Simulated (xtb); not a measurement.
# C3H5OSSe (SMILES O=S1[CH][Se]CC1): GFN1-xTB

What is the vertical doublet–quartet gap of C3H5OSSe at GFN1-xTB? 

Program for the calculation: xtb 6.7.1.

18 further runs of the same task are left out: 18 set aside as unsound or not needed.

### Step 1. The structure to begin with

C3H5OSSe has 11 atoms, charge 0, and is taken as a doublet. SMILES: `O=S1[CH][Se]CC1`. Geometry: a GFN2-xTB relaxation, a rough one for these elements and not checked as a minimum. This is one conformer, not always the lowest.

Bond lengths: O1–S2 1.469 Å, S2–C3 1.796 Å, C3–Se4 1.839 Å, Se4–C5 1.981 Å, S2–C6 1.861 Å, C5–C6 1.506 Å, C3–H7 1.078 Å, C5–H8 1.092 Å, C5–H9 1.091 Å, C6–H10 1.088 Å, C6–H11 1.089 Å. Some angles: O1–S2–C3 107.0°, O1–S2–C6 104.1°, C3–S2–C6 88.8°, S2–C3–Se4 113.2°, C3–Se4–C5 91.1°, Se4–C5–C6 108.5°, S2–C6–C5 106.9°, S2–C3–H7 117.7°, Se4–C3–H7 117.5°, Se4–C5–H8 106.0°.

### Step 2. Energy and gradient at GFN1-xTB

File coord:

```
$coord angs
     0.6742400    -1.7265600     1.0770200  O
     1.3648900    -0.5902700     0.4531600  S
     0.9623200    -0.6258400    -1.2969400  C
    -0.8444500    -0.5241400    -1.6263700  Se
    -1.1491400     0.3701700     0.1153800  C
     0.1794500     0.8293500     0.6559700  C
     1.5491800    -1.2695300    -1.9324200  H
    -1.5851300    -0.3873900     0.7704900  H
    -1.8605900     1.1844100    -0.0287600  H
     0.5971800     1.6650800     0.0980200  H
     0.1120700     1.0747300     1.7144400  H
$end
```

The run is started by

```console
$ xtb coord --uhf 1 --grad --json --gfn 1 --parallel 1 > coord.out
```

The program printed:

```text
* xtb version 6.7.1
[...]
          :  # basis functions                  46          :
[...]
          :  # electrons                        35          :
[...]
          :  Hamiltonian                  GFN1-xTB          :
[...]
          :  net charge                          0          :
          :  unpaired electrons                  1          :
[...]
   *** convergence criteria satisfied after 11 iterations ***
[...]
         ::                     SUMMARY                     ::
         :::::::::::::::::::::::::::::::::::::::::::::::::::::
         :: total energy             -20.672169596865 Eh    ::
         :: gradient norm              0.051767472548 Eh/a0 ::
         :: HOMO-LUMO gap              2.853210729850 eV    ::
         ::.................................................::
         :: SCC energy               -20.815309058706 Eh    ::
         :: -> electrostatic           0.051982194002 Eh    ::
         :: repulsion energy           0.148577557337 Eh    ::
         :: dispersion energy         -0.005438095495 Eh    ::
         :: halogen bond corr.         0.000000000000 Eh    ::
         :: add. restraining           0.000000000000 Eh    ::
         :: total charge               0.000000000000 e     ::
         :::::::::::::::::::::::::::::::::::::::::::::::::::::
[...]
        18        1.0000           -0.3523241              -9.5872 (HOMO)
        19                         -0.2474705              -6.7340 (LUMO)
[...]
     #   Z sym  total        # sym  WBO       # sym  WBO       # sym  WBO
 ---------------------------------------------------------------------------
     1   8      1.967 --     2      1.728     3      0.101
     2  16      3.700 --     1      1.728     3      1.010     6      0.895
     3   6      3.556 --     4      1.410     2      1.010     7      0.984
                             1      0.101
     4  34      2.414 --     3      1.410     5      0.936
     5   6      3.984 --     6      1.039     9      0.985     8      0.983
                             4      0.936
     6   6      3.991 --     5      1.039    10      0.980    11      0.970
                             2      0.895
     7   1      1.004 --     3      0.984
     8   1      1.012 --     5      0.983
     9   1      1.010 --     5      0.985
    10   1      1.011 --     6      0.980
[...]
          | TOTAL ENERGY              -20.672169596865 Eh   |
          | GRADIENT NORM               0.051767472548 Eh/α |
          | HOMO-LUMO GAP               2.853210729850 eV   |
           -------------------------------------------------
[...]
```

Standard error:

```text
normal termination of xtb
```

It took 0.055 s on 1 thread of Arm Neoverse N1, shared host.

### Step 3. The quartet, same level

File .CHRG:

```
0
```

File .UHF:

```
3
```

File start.xyz:

```xyz
11

O      0.67424    -1.72656     1.07702
S      1.36489    -0.59027     0.45316
C      0.96232    -0.62584    -1.29694
Se    -0.84445    -0.52414    -1.62637
C     -1.14914     0.37017     0.11538
C      0.17945     0.82935     0.65597
H      1.54918    -1.26953    -1.93242
H     -1.58513    -0.38739     0.77049
H     -1.86059     1.18441    -0.02876
H      0.59718     1.66508     0.09802
H      0.11207     1.07473     1.71444
```

The run is started by

```console
$ xtb start.xyz --grad --gfn1 --json -P 1 > start.out
```

The program printed, cut to the lines that bear on the results:

```text
* xtb version 6.7.1
[...]
[WARNING] Please study the warnings concerning your input carefully
-1- prog_main_parseArguments: The use of '--gfn1' is discouraged, please use '--gfn 1' next time
########################################################################
[...]
          :  # basis functions                  46          :
[...]
          :  # electrons                        35          :
[...]
          :  Hamiltonian                  GFN1-xTB          :
[...]
          :  net charge                          0          :
          :  unpaired electrons                  3          :
[...]
   *** convergence criteria satisfied after 20 iterations ***
[...]
         ::                     SUMMARY                     ::
         :::::::::::::::::::::::::::::::::::::::::::::::::::::
         :: total energy             -20.480586541152 Eh    ::
         :: gradient norm              0.084520600820 Eh/a0 ::
         :: HOMO-LUMO gap              0.709347622188 eV    ::
         ::.................................................::
         :: SCC energy               -20.623726002994 Eh    ::
         :: -> electrostatic           0.038861296937 Eh    ::
         :: repulsion energy           0.148577557337 Eh    ::
         :: dispersion energy         -0.005438095495 Eh    ::
         :: halogen bond corr.         0.000000000000 Eh    ::
         :: add. restraining           0.000000000000 Eh    ::
         :: total charge               0.000000000000 e     ::
         :::::::::::::::::::::::::::::::::::::::::::::::::::::
[...]
        19        1.0000           -0.2405742              -6.5464 (HOMO)
        20        0.0000           -0.2145062              -5.8370 (LUMO)
[...]
          | TOTAL ENERGY              -20.480586541152 Eh   |
          | GRADIENT NORM               0.084520600820 Eh/α |
          | HOMO-LUMO GAP               0.709347622188 eV   |
           -------------------------------------------------
[...]
```

Standard error:

```text
normal termination of xtb
```

It took 0.044 s on 1 thread of Arm Neoverse N1, shared host.

### Step 4. Summary of results

At GFN1-xTB:

| quantity | value |
| --- | --- |
| doublet: total energy | -20.67217 Eh |
| doublet: dipole moment | 4.21 D |
| doublet: HOMO energy (partly filled) | -9.59 eV |
| doublet: LUMO energy | -6.73 eV |
| doublet: dispersion energy | -14.28 kJ/mol |
| doublet: largest force on an atom | 2.005 eV/Å |
| quartet: total energy | -20.48059 Eh |
| quartet: dipole moment | 3.55 D |
| quartet: HOMO energy (partly filled) | -6.55 eV |
| quartet: LUMO energy | -5.84 eV |
| quartet: dispersion energy | -14.28 kJ/mol |
| quartet: largest force on an atom | 2.453 eV/Å |
| vertical energy of the quartet above the doublet | 5.213 eV |

In words: The method runs without spin polarisation, so open shells lack the exchange term that lowers high spin: such gaps come out too high and can have the wrong sign. The largest force (doublet) is 2.01 eV/Å: the shape isn't a stationary point for this species at this level. At this shape the quartet lies 5.21 eV (503 kJ/mol) above the doublet.
